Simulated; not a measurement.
# KZn5Ir: a trial structure relaxed, part 2 of 3

Aim: relax KZn5Ir from this start, YbGa5Co type (P4/mmm, No. 123), and see where it ends.

DFT PBE, scalar-relativistic, plane waves, PAW. The steps go on from the part before.

**3. Coarse relaxation (candidate A)**

The input, input.yaml:

```yaml
crystal:
  lattice:
    - [4.1921046251, 0.0, 0.0]
    - [0.0, 4.1921046251, 0.0]
    - [0.0, 0.0, 6.7303789531]
  atoms:
    - { symbol: K, position: [0.0, 0.0, 0.0] }
    - { symbol: Zn, position: [0.5, 0.5, 0.0] }
    - { symbol: Zn, position: [0.5, 0.0, 0.30735] }
    - { symbol: Zn, position: [0.0, 0.5, 0.30735] }
    - { symbol: Zn, position: [0.5, 0.0, 0.69265] }
    - { symbol: Zn, position: [0.0, 0.5, 0.69265] }
    - { symbol: Ir, position: [0.0, 0.0, 0.5] }
basis:
  ecutwfc: 420
kpoints:
  mp_grid: { grid: [4, 4, 4] }
hamiltonian:
  xc: pbe
scf:
  occupations: { method: gaussian, width: 0.1 }
  lower_state_search: "off"
output:
  forces: true
  stress: true
  eigenvalues: true
relax:
  adjacent_minimum: "off"
  f_tol: 0.04
  max_steps: 70
  cell: { stress_tol: 0.4 }
```

Run with:

```console
$ dft run input.yaml --threads 1 --pin off --max-ram 2560MiB --backend cpu --events-out ev --progress --plain --runs-dir out
```

Output:

```text
Warning: RAYON_NUM_THREADS=1 ignored (pool sized by the plan → 1); use --threads N
Engine: dft, aarch64-unknown-linux-gnu
Pseudopotentials: kind: paw
Pseudopotential: K, paw, valence charge 9, recommended cutoff 420 eV (normal), K.paw
Pseudopotential: Zn, paw, valence charge 12, recommended cutoff 420 eV (normal), Zn.paw
Pseudopotential: Ir, paw, valence charge 17, recommended cutoff 420 eV (normal), Ir.paw
Functional definition: PBE
  parameter kappa = 0.804
  parameter beta = 0.06672455060314922
  exchange = pbe_x(kappa = kappa, mu = beta*pi^2/3)
  correlation = pbe_c(beta = beta)
Crystal: 7 atoms, lattice volume = 118.278 Å³
Basis set: ecut = 420 eV, 2291 PW (Γ), exchange–correlation on 60×60×90 points (8 copies of the dense FFT grid, shifted against one another)
Bands: 52, of which v1, the nominal top of the filled ones, is band 43 counted from 1 (42 counted from 0)
Symmetry: 16 space group operations
Space group: P4/mmm (ITA 123), of the structure as read, at distance tolerance 4.9e-5 Å
k-points: 18 of 64
Non-local potential: K, projectors of the file, l = 0: 3, l = 1: 2, l = 2: 2
Non-local potential: Zn, projectors of the file, l = 0: 2, l = 1: 2, l = 2: 3, l = 3: 1
Non-local potential: Ir, projectors of the file, l = 0: 3, l = 1: 2, l = 2: 2, l = 3: 1
PAW form: soft (Blöchl's): semilocal exchange-correlation on the pseudo side does not see the compensation charge
PAW one-centre angular grid: K, 110 points (default); XC on 64 Gauss nodes
PAW one-centre angular grid: Zn, 590 points (default); XC on 64 Gauss nodes
PAW one-centre angular grid: Ir, 590 points (default); XC on 64 Gauss nodes
Initial density: superposition of atomic densities (neutral atoms: chi_scale 0, normalization atom), corrected by the library's trained network
Initial wavefunctions: pseudopotential atomic-orbital guess
Functional: x = pbe(κ = 0.804, μ = 0.2195149727645171), c = pbe(β = 0.06672455060314922)
SCF iter   1: F=—  HF=-30066.395900 eV  |F-HF|=—  |Δ(HF+E_count)|=         —  Δρ=3.15e-3  dr2=3.96e-2  ethr=1.77e-3  ⟨swp⟩=8.7  Hψ=3963  notcnv=0  defer=4
preconditioner: auto → Kerker (q_TF=auto, 2.587 Å⁻¹)  [metal: Δε(μ)=0.080 eV  Ē_g=10.902 eV  σ=0.100 eV  W_gap=0.41  n_scr=36 (ndim 8)  ℏωp=30.2 eV  f_vac=0.008  D(μ)=3.61/eV (n_scr^D=28)]
SCF iter   2: F=—  HF=-30066.392816 eV  |F-HF|=—  |Δ(HF+E_count)|=   3.08e-3  Δρ=1.95e-3  dr2=2.02e-2  ethr=4.61e-5  ⟨swp⟩=1.4  Hψ=1187  notcnv=0  defer=6
SCF iter   3: F=—  HF=-30066.390931 eV  |F-HF|=—  |Δ(HF+E_count)|=   1.89e-3  Δρ=1.80e-3  dr2=2.95e-3  ethr=2.35e-5  ⟨swp⟩=2.0  Hψ=1472  notcnv=0  defer=6
SCF iter   4: F=—  HF=-30066.389308 eV  |F-HF|=—  |Δ(HF+E_count)|=   1.62e-3  Δρ=5.96e-4  dr2=7.73e-4  ethr=3.43e-6  ⟨swp⟩=2.0  Hψ=1487  notcnv=0  defer=6
SCF iter   5: F=—  HF=-30066.389246 eV  |F-HF|=—  |Δ(HF+E_count)|=   6.23e-5  Δρ=3.88e-4  dr2=4.29e-4  ethr=8.99e-7  ⟨swp⟩=2.5  Hψ=1526  notcnv=0  defer=6
SCF iter   6: F=—  HF=-30066.389183 eV  |F-HF|=—  |Δ(HF+E_count)|=   6.33e-5  Δρ=1.16e-4  dr2=2.64e-5  ethr=4.99e-7  ⟨swp⟩=2.0  Hψ=1003  notcnv=0  defer=6
SCF iter   7: F=—  HF=-30066.389188 eV  |F-HF|=—  |Δ(HF+E_count)|=   5.13e-6  Δρ=4.82e-5  dr2=2.59e-6  ethr=3.07e-8  ⟨swp⟩=2.0  Hψ=1520  notcnv=0  defer=6
SCF iter   8: F=—  HF=-30066.389188 eV  |F-HF|=—  |Δ(HF+E_count)|=   7.44e-7  Δρ=3.92e-5  dr2=1.15e-6  ethr=3.01e-9  ⟨swp⟩=2.0  Hψ=1529  notcnv=0  defer=6
SCF iter   9: F=—  HF=-30066.389188 eV  |F-HF|=—  |Δ(HF+E_count)|=   3.01e-7  Δρ=1.13e-5  dr2=1.46e-7  ethr=1.33e-9  ⟨swp⟩=2.0  Hψ=1471  notcnv=0  defer=6
SCF iter  10: F=-30066.389188 eV  HF=-30066.389188 eV  |F-HF|=2.80e-9  |Δ(HF+E_count)|=   4.52e-8  Δρ=2.81e-6  dr2=1.40e-8  ethr=1.16e-10  ⟨swp⟩=10.1  Hψ=4203  notcnv=0
SCF 1 converged in 10 iterations: F = -30066.389188 eV  dr2 = 1.40e-8
relax step   1: F+E_penalty+E_count = -30066.38918813 eV  Δ(F+E_penalty+E_count) = +0.000e0 eV  max|allowed force component| = 2.912e-1 eV/Å  Δτ_max = 0.0000 Å  P = +15.237 GPa  Ω = 118.278 Å³  (10 SCF iters, dr2 threshold 1.00e-7 eV, accepted)
Crystal: 7 atoms, lattice volume = 133.518 Å³
Basis set: ecut = 420 eV, 2599 PW (Γ), exchange–correlation on 60×60×90 points (8 copies of the dense FFT grid, shifted against one another)
Initial density: handed on by an earlier stage of this run
Initial wavefunctions: those handed on with the density
iter 1 solved again at ethr=4.88e-4 eV; its pass at ethr=3.10e-3 eV (dr2=4.20e-1 eV) is discarded
SCF iter   1: F=—  HF=-30067.320117 eV  |F-HF|=—  |Δ(HF+E_count)|=         —  Δρ=1.03e-2  dr2=4.25e-1  ethr=4.88e-4  ⟨swp⟩=1.2  Hψ=5189  notcnv=0
preconditioner: auto → LDOS  [metal: Δε(μ)=0.044 eV  Ē_g=9.969 eV  σ=0.100 eV  W_gap=0.24  n_scr=36 (ndim 8)  ℏωp=28.0 eV  f_vac=0.015  D(μ)=3.90/eV (n_scr^D=36)  β→1.0]
SCF iter   2: F=—  HF=-30067.315641 eV  |F-HF|=—  |Δ(HF+E_count)|=   4.48e-3  Δρ=1.34e-2  dr2=1.77e-1  ethr=4.88e-4  ⟨swp⟩=3.6  Hψ=1871  notcnv=0
SCF iter   3: F=—  HF=-30067.251688 eV  |F-HF|=—  |Δ(HF+E_count)|=   6.40e-2  Δρ=2.74e-3  dr2=1.44e-2  ethr=2.05e-4  ⟨swp⟩=2.1  Hψ=1817  notcnv=0  defer=49
SCF iter   4: F=—  HF=-30067.250936 eV  |F-HF|=—  |Δ(HF+E_count)|=   7.52e-4  Δρ=1.62e-3  dr2=6.41e-3  ethr=1.68e-5  ⟨swp⟩=2.1  Hψ=1488  notcnv=0  defer=49
SCF iter   5: F=—  HF=-30067.249959 eV  |F-HF|=—  |Δ(HF+E_count)|=   9.77e-4  Δρ=5.38e-4  dr2=3.59e-4  ethr=7.46e-6  ⟨swp⟩=2.0  Hψ=1457  notcnv=0  defer=49
SCF iter   6: F=—  HF=-30067.249941 eV  |F-HF|=—  |Δ(HF+E_count)|=   1.78e-5  Δρ=3.64e-4  dr2=1.56e-4  ethr=4.17e-7  ⟨swp⟩=2.0  Hψ=1590  notcnv=0  defer=49
SCF iter   7: F=—  HF=-30067.249885 eV  |F-HF|=—  |Δ(HF+E_count)|=   5.64e-5  Δρ=9.45e-5  dr2=1.34e-5  ethr=1.81e-7  ⟨swp⟩=2.0  Hψ=1499  notcnv=0  defer=49
SCF iter   8: F=—  HF=-30067.249887 eV  |F-HF|=—  |Δ(HF+E_count)|=   2.14e-6  Δρ=4.11e-5  dr2=3.08e-6  ethr=1.56e-8  ⟨swp⟩=2.0  Hψ=1553  notcnv=0  defer=49
SCF iter   9: F=-30067.249887 eV  HF=-30067.249887 eV  |F-HF|=4.71e-8  |Δ(HF+E_count)|=   1.20e-7  Δρ=6.17e-6  dr2=4.06e-8  ethr=8.14e-10  ⟨swp⟩=9.0  Hψ=5004  notcnv=0
SCF 2 converged in 9 iterations: F = -30067.249887 eV  dr2 = 4.06e-8
relax step   2: F+E_penalty+E_count = -30067.24988728 eV  Δ(F+E_penalty+E_count) = -8.607e-1 eV  max|allowed force component| = 1.191e-1 eV/Å  Δτ_max = 0.0390 Å  P = +4.227 GPa  Ω = 133.518 Å³  energy of the carried Pulay correction = -8.277e-3 eV  (9 SCF iters, dr2 threshold 7.00e-7 eV, accepted)
Crystal: 7 atoms, lattice volume = 142.067 Å³
Basis set: ecut = 420 eV, 2801 PW (Γ), exchange–correlation on 60×60×90 points (8 copies of the dense FFT grid, shifted against one another)
iter 1 solved again at ethr=1.67e-4 eV; its pass at ethr=3.10e-3 eV (dr2=1.43e-1 eV) is discarded
SCF iter   1: F=—  HF=-30067.438216 eV  |F-HF|=—  |Δ(HF+E_count)|=         —  Δρ=5.50e-3  dr2=1.45e-1  ethr=1.67e-4  ⟨swp⟩=1.3  Hψ=5127  notcnv=0
preconditioner: auto → LDOS  [metal: Δε(μ)=0.001 eV  Ē_g=9.711 eV  σ=0.100 eV  W_gap=0.01  n_scr=36 (ndim 8)  ℏωp=27.2 eV  f_vac=0.013  D(μ)=4.51/eV (n_scr^D=36)  β→1.0]
SCF iter   2: F=—  HF=-30067.431417 eV  |F-HF|=—  |Δ(HF+E_count)|=   6.80e-3  Δρ=5.99e-3  dr2=4.04e-2  ethr=1.67e-4  ⟨swp⟩=2.7  Hψ=1740  notcnv=0
SCF iter   3: F=—  HF=-30067.418430 eV  |F-HF|=—  |Δ(HF+E_count)|=   1.30e-2  Δρ=1.67e-3  dr2=8.03e-3  ethr=4.70e-5  ⟨swp⟩=2.0  Hψ=1599  notcnv=0  defer=1
SCF iter   4: F=—  HF=-30067.418098 eV  |F-HF|=—  |Δ(HF+E_count)|=   3.33e-4  Δρ=1.05e-3  dr2=4.28e-3  ethr=9.33e-6  ⟨swp⟩=2.1  Hψ=1519  notcnv=0  defer=1
SCF iter   5: F=—  HF=-30067.417509 eV  |F-HF|=—  |Δ(HF+E_count)|=   5.89e-4  Δρ=3.38e-4  dr2=2.84e-4  ethr=4.97e-6  ⟨swp⟩=2.0  Hψ=1413  notcnv=0  defer=1
SCF iter   6: F=—  HF=-30067.417591 eV  |F-HF|=—  |Δ(HF+E_count)|=   8.20e-5  Δρ=1.73e-4  dr2=4.83e-5  ethr=3.30e-7  ⟨swp⟩=2.0  Hψ=1501  notcnv=0  defer=1
SCF iter   7: F=—  HF=-30067.417580 eV  |F-HF|=—  |Δ(HF+E_count)|=   1.11e-5  Δρ=7.45e-5  dr2=7.62e-6  ethr=5.62e-8  ⟨swp⟩=2.0  Hψ=1560  notcnv=0  defer=1
SCF iter   8: F=—  HF=-30067.417580 eV  |F-HF|=—  |Δ(HF+E_count)|=   3.87e-7  Δρ=3.20e-5  dr2=2.35e-6  ethr=8.86e-9  ⟨swp⟩=2.0  Hψ=1546  notcnv=0  defer=1
SCF iter   9: F=-30067.417580 eV  HF=-30067.417580 eV  |F-HF|=2.70e-8  |Δ(HF+E_count)|=   1.62e-7  Δρ=7.52e-6  dr2=1.17e-7  ethr=8.14e-10  ⟨swp⟩=8.1  Hψ=4700  notcnv=0
SCF 3 converged in 9 iterations: F = -30067.417580 eV  dr2 = 1.17e-7
relax step   3: F+E_penalty+E_count = -30067.41758018 eV  Δ(F+E_penalty+E_count) = -1.677e-1 eV  max|allowed force component| = 1.195e-1 eV/Å  Δτ_max = 0.0477 Å  P = +1.018 GPa  Ω = 142.067 Å³  energy of the carried Pulay correction = -1.250e-2 eV  (9 SCF iters, dr2 threshold 7.00e-7 eV, accepted)
[... 14 lines left out ...]
relax step   4: F+E_penalty+E_count = -30067.44818765 eV  Δ(F+E_penalty+E_count) = -3.061e-2 eV  max|allowed force component| = 3.069e-2 eV/Å  Δτ_max = 0.0369 Å  P = -0.015 GPa  Ω = 146.518 Å³  energy of the carried Pulay correction = -1.459e-2 eV  (9 SCF iters, dr2 threshold 7.00e-7 eV, accepted)
[... 14 lines left out ...]
relax step   5: F+E_penalty+E_count = -30067.47120342 eV  Δ(F+E_penalty+E_count) = -2.302e-2 eV  max|allowed force component| = 3.925e-2 eV/Å  Δτ_max = 0.0000 Å  P = +0.184 GPa  Ω = 146.518 Å³  stress off target by 6.67e-1 GPa  SCF on the basis re-selected at this cell (its energy is not comparable with the rows above)  (9 SCF iters)
[... 14 lines left out ...]
relax step   6: F+E_penalty+E_count = -30067.47972147 eV  Δ(F+E_penalty+E_count) = -8.518e-3 eV  max|allowed force component| = 4.785e-2 eV/Å  Δτ_max = 0.0137 Å  P = -0.073 GPa  Ω = 148.091 Å³  energy of the carried Pulay correction = -6.421e-4 eV  (8 SCF iters, dr2 threshold 7.00e-7 eV, accepted)
[... 11 lines left out ...]
relax step   7: F+E_penalty+E_count = -30067.48005629 eV  Δ(F+E_penalty+E_count) = -3.348e-4 eV  max|allowed force component| = 4.143e-2 eV/Å  Δτ_max = 0.0130 Å  P = +0.218 GPa  Ω = 148.291 Å³  energy of the carried Pulay correction = -7.286e-4 eV  (7 SCF iters, dr2 threshold 1.43e-7 eV, accepted)
[... 11 lines left out ...]
relax step   8: F+E_penalty+E_count = -30067.48050067 eV  Δ(F+E_penalty+E_count) = -4.444e-4 eV  max|allowed force component| = 7.873e-4 eV/Å  Δτ_max = 0.0041 Å  P = +0.020 GPa  Ω = 148.504 Å³  energy of the carried Pulay correction = -8.132e-4 eV  (6 SCF iters, dr2 threshold 1.07e-7 eV, accepted)
iter 1 solved again at ethr=3.15e-7 eV; its pass at ethr=3.10e-3 eV (dr2=2.71e-4 eV) is discarded
SCF iter   1: F=—  HF=-30067.479389 eV  |F-HF|=—  |Δ(HF+E_count)|=         —  Δρ=3.46e-4  dr2=4.31e-6  ethr=3.15e-7  ⟨swp⟩=3.1  Hψ=6181  notcnv=0
preconditioner: auto → Kerker (q_TF=auto, 2.491 Å⁻¹)  [metal: Δε(μ)=0.035 eV  Ē_g=9.517 eV  σ=0.100 eV  W_gap=0.19  n_scr=38 (ndim 8)  ℏωp=26.6 eV  f_vac=0.009  D(μ)=4.83/eV (n_scr^D=36)]
SCF iter   2: F=—  HF=-30067.480771 eV  |F-HF|=—  |Δ(HF+E_count)|=   1.38e-3  Δρ=1.77e-4  dr2=1.45e-6  ethr=5.01e-9  ⟨swp⟩=2.1  Hψ=1594  notcnv=0
SCF iter   3: F=—  HF=-30067.481239 eV  |F-HF|=—  |Δ(HF+E_count)|=   4.67e-4  Δρ=2.43e-5  dr2=1.04e-7  ethr=1.69e-9  ⟨swp⟩=2.0  Hψ=1574  notcnv=0
SCF iter   4: F=—  HF=-30067.481246 eV  |F-HF|=—  |Δ(HF+E_count)|=   6.93e-6  Δρ=2.40e-6  dr2=1.04e-8  ethr=1.21e-10  ⟨swp⟩=2.0  Hψ=1567  notcnv=0
iter 5 did not close the SCF: its close was put off for the readings that it lacked (scf_convergence_deferred on its scf_iter line)
SCF iter   5: F=-30067.481246 eV  HF=-30067.481246 eV  |F-HF|=2.83e-9  |Δ(HF+E_count)|=  5.46e-10  Δρ=1.03e-6  dr2=2.92e-9  ethr=1.20e-11  ⟨swp⟩=2.0  Hψ=1445  notcnv=0
SCF iter   6: F=-30067.481246 eV  HF=-30067.481246 eV  |F-HF|=2.84e-9  |Δ(HF+E_count)|=  7.02e-10  Δρ=6.31e-7  dr2=8.69e-10  ethr=3.39e-12  ⟨swp⟩=3.1  Hψ=3477  notcnv=0
SCF 9 converged in 6 iterations: F = -30067.481246 eV  dr2 = 8.69e-10
relax step   9: F+E_penalty+E_count = -30067.48124555 eV  Δ(F+E_penalty+E_count) = -7.449e-4 eV  max|allowed force component| = 1.096e-3 eV/Å  Δτ_max = 0.0000 Å  P = +0.016 GPa  Ω = 148.504 Å³  stress off target by 2.02e-2 GPa  SCF on the basis re-selected at this cell (its energy is not comparable with the rows above)  (6 SCF iters)
basis re-selected at this cell: Δ(F+E_penalty+E_count) = -7.449e-4 eV, ΔP = -0.004 GPa vs the last step (what re-selecting the basis moved, of the pressure what is left beyond the Pulay correction that the steps carried, after the strain that the cell walked since its last selection, with what the two solves' SCF thresholds leave and, on support functions, any second-order correction that the steps lacked; it is no measure of the basis error at this ecutwfc). This SCF's stress stands 2.02e-2 GPa from its target on what of the cell is left free (relax.cell.stress_tol is 4.00e-1 GPa) and its largest allowed force component is 1.10e-3 eV/Å (relax.f_tol is 4.00e-2 eV/Å): within both
SCF converged after 6 iterations
Free energy (F): -30067.481246 eV
Harris-Foulkes:  -30067.481246 eV  (|F-HF|=2.84e-9)
Internal energy: -30067.457116 eV  (E = F + TS)
E sigma→0 (E₀):  -30067.469181 eV
Entropy (-TS):   -0.024130 eV (-3.447 meV/atom)
Fermi energy:    8.418310 eV
--- Per-component energies (eV) ---
  E_band       = -297.792323
  E_kinetic    = 1529.455853
  E_local      = -12307.173021  (includes V_loc(G=0)·N_el)
  E_nonlocal   = 3146.731477
  E_hartree    = 5141.792618
  E_xc         = -1086.470682
  E_vxc        = -720.488707  (∫ρ·V_xc dr)
  E_paw        = -19135.294028  (= ΣΔE_a)
  E_vpaw       = -2229.902918  (= ΣTr[D̂ρ^β])
  E_aug_tail   = -0.001762  (compensation charges beyond the density's cutoff)
  E_ewald      = -7356.497571
  E_smearing   = -0.024130  (= −TS)
  E_closure    = -0.000000  (closes the sum)
  Σ components = -30067.481246   (vs F -30067.481246, Δ=0.00e0)
--- Forces (eV/Å), atoms counted from 1 ---
  atom   1  K      0.00000000    -0.00000000     0.00000000
  atom   2  Zn     0.00000000    -0.00000000     0.00000000
  atom   3  Zn    -0.00000000    -0.00000000     0.00109580
  atom   4  Zn     0.00000000     0.00000000     0.00109580
  atom   5  Zn     0.00000000     0.00000000    -0.00109580
  atom   6  Zn    -0.00000000    -0.00000000    -0.00109580
  atom   7  Ir    -0.00000000     0.00000000     0.00000000
  max |Σ_I F_I| component: 2.78e-17 eV/Å
--- Stress (GPa, compression-positive) ---
        0.020240      -0.000000       0.000000
       -0.000000       0.020240       0.000000
        0.000000       0.000000       0.008424
  P = ⅓ Tr σ = 0.0163 GPa (0.163 kbar)
--- Band table (eV; the first three rows and the last of 18) ---
  k-point 0: bands = ["-82.9467", "-39.8832", "-39.8557", "-39.8557", "-22.0661", "-5.6657", "-5.6657", "-5.5991", "0.3030", "1.0712", "1.1353", "1.1594", "1.2364", "1.2364", "1.2384", "1.2692", "1.2744", "1.3776", "1.3776", "1.4530", "1.4753", "1.4833", "1.5507", "1.5877", "1.5877", "1.6467", "1.6467", "1.7376", "1.8176", "1.8176", "1.8357", "1.9457", "1.9729", "1.9941", "3.7936", "3.9698", "4.5150", "5.9001", "5.9001", "6.6454", "7.0316", "8.8358", "8.8358", "9.7946", "10.4010", "11.4407", "11.5670", "12.3917", "12.3917", "12.5139", "12.5139", "13.1590"]
  k-point 1: bands = ["-82.9467", "-39.8832", "-39.8557", "-39.8557", "-22.0661", "-5.6657", "-5.6657", "-5.6016", "0.3857", "1.0957", "1.1464", "1.1644", "1.2169", "1.2169", "1.2414", "1.2439", "1.2665", "1.4062", "1.4062", "1.4558", "1.4661", "1.4742", "1.5670", "1.5916", "1.5916", "1.6428", "1.6428", "1.7365", "1.8078", "1.8078", "1.8355", "1.9473", "1.9729", "1.9941", "2.8943", "4.5156", "5.1161", "5.9056", "5.9056", "6.6641", "7.0316", "8.8746", "8.8746", "9.4869", "9.5313", "10.8338", "11.5776", "11.5776", "13.1650", "13.3798", "13.6670", "13.6670"]
  k-point 2: bands = ["-82.9467", "-39.8832", "-39.8557", "-39.8557", "-22.0661", "-5.6657", "-5.6657", "-5.6042", "0.4812", "1.1349", "1.1596", "1.1701", "1.2019", "1.2019", "1.2038", "1.2424", "1.2581", "1.4302", "1.4302", "1.4570", "1.4585", "1.4776", "1.5787", "1.6031", "1.6031", "1.6315", "1.6315", "1.7353", "1.7978", "1.7978", "1.8353", "1.9488", "1.9729", "1.9941", "2.4757", "4.5161", "5.9111", "5.9111", "5.9291", "6.7038", "7.0315", "8.4434", "8.9170", "8.9170", "9.3105", "11.1330", "11.2460", "11.2460", "13.6066", "13.6796", "13.9382", "14.7160"]
  k-point 17: bands = ["-82.9466", "-39.8826", "-39.8569", "-39.8569", "-22.0571", "-5.7655", "-5.7655", "-5.5671", "1.0351", "1.1628", "1.1674", "1.1674", "1.2210", "1.2430", "1.2798", "1.3071", "1.3151", "1.3151", "1.3186", "1.3186", "1.5220", "1.5220", "1.6252", "1.6282", "1.6627", "1.6627", "1.6746", "1.7003", "1.7003", "1.8292", "1.8397", "1.9313", "1.9313", "4.6977", "4.6977", "4.8053", "5.0226", "5.1394", "5.1394", "5.1809", "6.8107", "7.1184", "7.8923", "8.2272", "8.2272", "8.8037", "9.9504", "9.9504", "10.6452", "12.7577", "12.7577", "13.1068"]
--- Relaxed structure (7 steps of the walk, 7 accepted, 2 SCFs on fresh bases) ---
  F+E_penalty+E_count = -30067.48124555 eV   max|allowed force component| = 1.096e-3 eV/Å   (the final SCF, on the basis selected at the relaxed cell)
  cell:  # Å, volume = 148.5039 Å³
    - [4.400021658095258, 1.4186125180362928e-33, -8.55279688493287e-33]
    - [7.607052632948237e-34, 4.400021658095258, 3.371774680550029e-33]
    - [-1.2675160475204373e-32, 5.4133480373305475e-33, 7.67058103542783]
  atoms:
    - { symbol: K, position: [-5.745434721740511e-33, 1.265195166922544e-35, -4.6025944666740095e-19] }
    - { symbol: Zn, position: [0.5, 0.5, -4.602594466674009e-19] }
    - { symbol: Zn, position: [0.5, -5.626080635889608e-35, 0.32906811631248045] }
    - { symbol: Zn, position: [1.7373423404283186e-33, 0.5, 0.32906811631248045] }
    - { symbol: Zn, position: [0.5, -6.200353619457285e-35, 0.6709318836875194] }
    - { symbol: Zn, position: [1.2377242810051917e-33, 0.5, 0.6709318836875194] }
    - { symbol: Ir, position: [3.421666968919619e-33, -8.093659862156981e-35, 0.5] }
```

Wall time 2.6 min (1 thread of Arm Neoverse N1, shared host); peak memory 0.46 GiB.

The steps of the relaxation:

| step | energy from step 1 (eV/cell) | largest force component (eV/Å) | pressure (GPa) | volume (Å³) |
| --- | --- | --- | --- | --- |
| 1 | 0.0000 | 0.2912 | 15.24 | 118.28 |
| 2 | -0.8607 | 0.1191 | 4.23 | 133.52 |
| 3 | -1.0284 | 0.1195 | 1.02 | 142.07 |
| 4 | -1.0590 | 0.0307 | -0.01 | 146.52 |
| 5 | -1.0820 | 0.0393 | 0.18 | 146.52 |
| 6 | -1.0905 | 0.0478 | -0.07 | 148.09 |
| 7 | -1.0909 | 0.0414 | 0.22 | 148.29 |
| 8 | -1.0913 | 0.0008 | 0.02 | 148.50 |
| 9 | -1.0921 | 0.0011 | 0.02 | 148.50 |

Step 1 is the start. Steps 5, 9 each repeat the geometry before them on a plane-wave basis chosen anew, so the energy can jump there without any move.

|  | before | after | change |
| --- | --- | --- | --- |
| a (Å) | 4.192 | 4.400 | +5.0 % |
| b (Å) | 4.192 | 4.400 | +5.0 % |
| c (Å) | 6.730 | 7.671 | +14.0 % |
| volume (Å³/atom) | 16.90 | 21.21 | +25.6 % |
| shortest distance (Å) | 2.465 | 2.561 | +3.9 % |
| space group (0.01 Å) | P4/mmm | P4/mmm | same |

Forces and stress were held to the start's 16 operations: a distortion of lower symmetry was not tested.

[end of part 2 of 3]
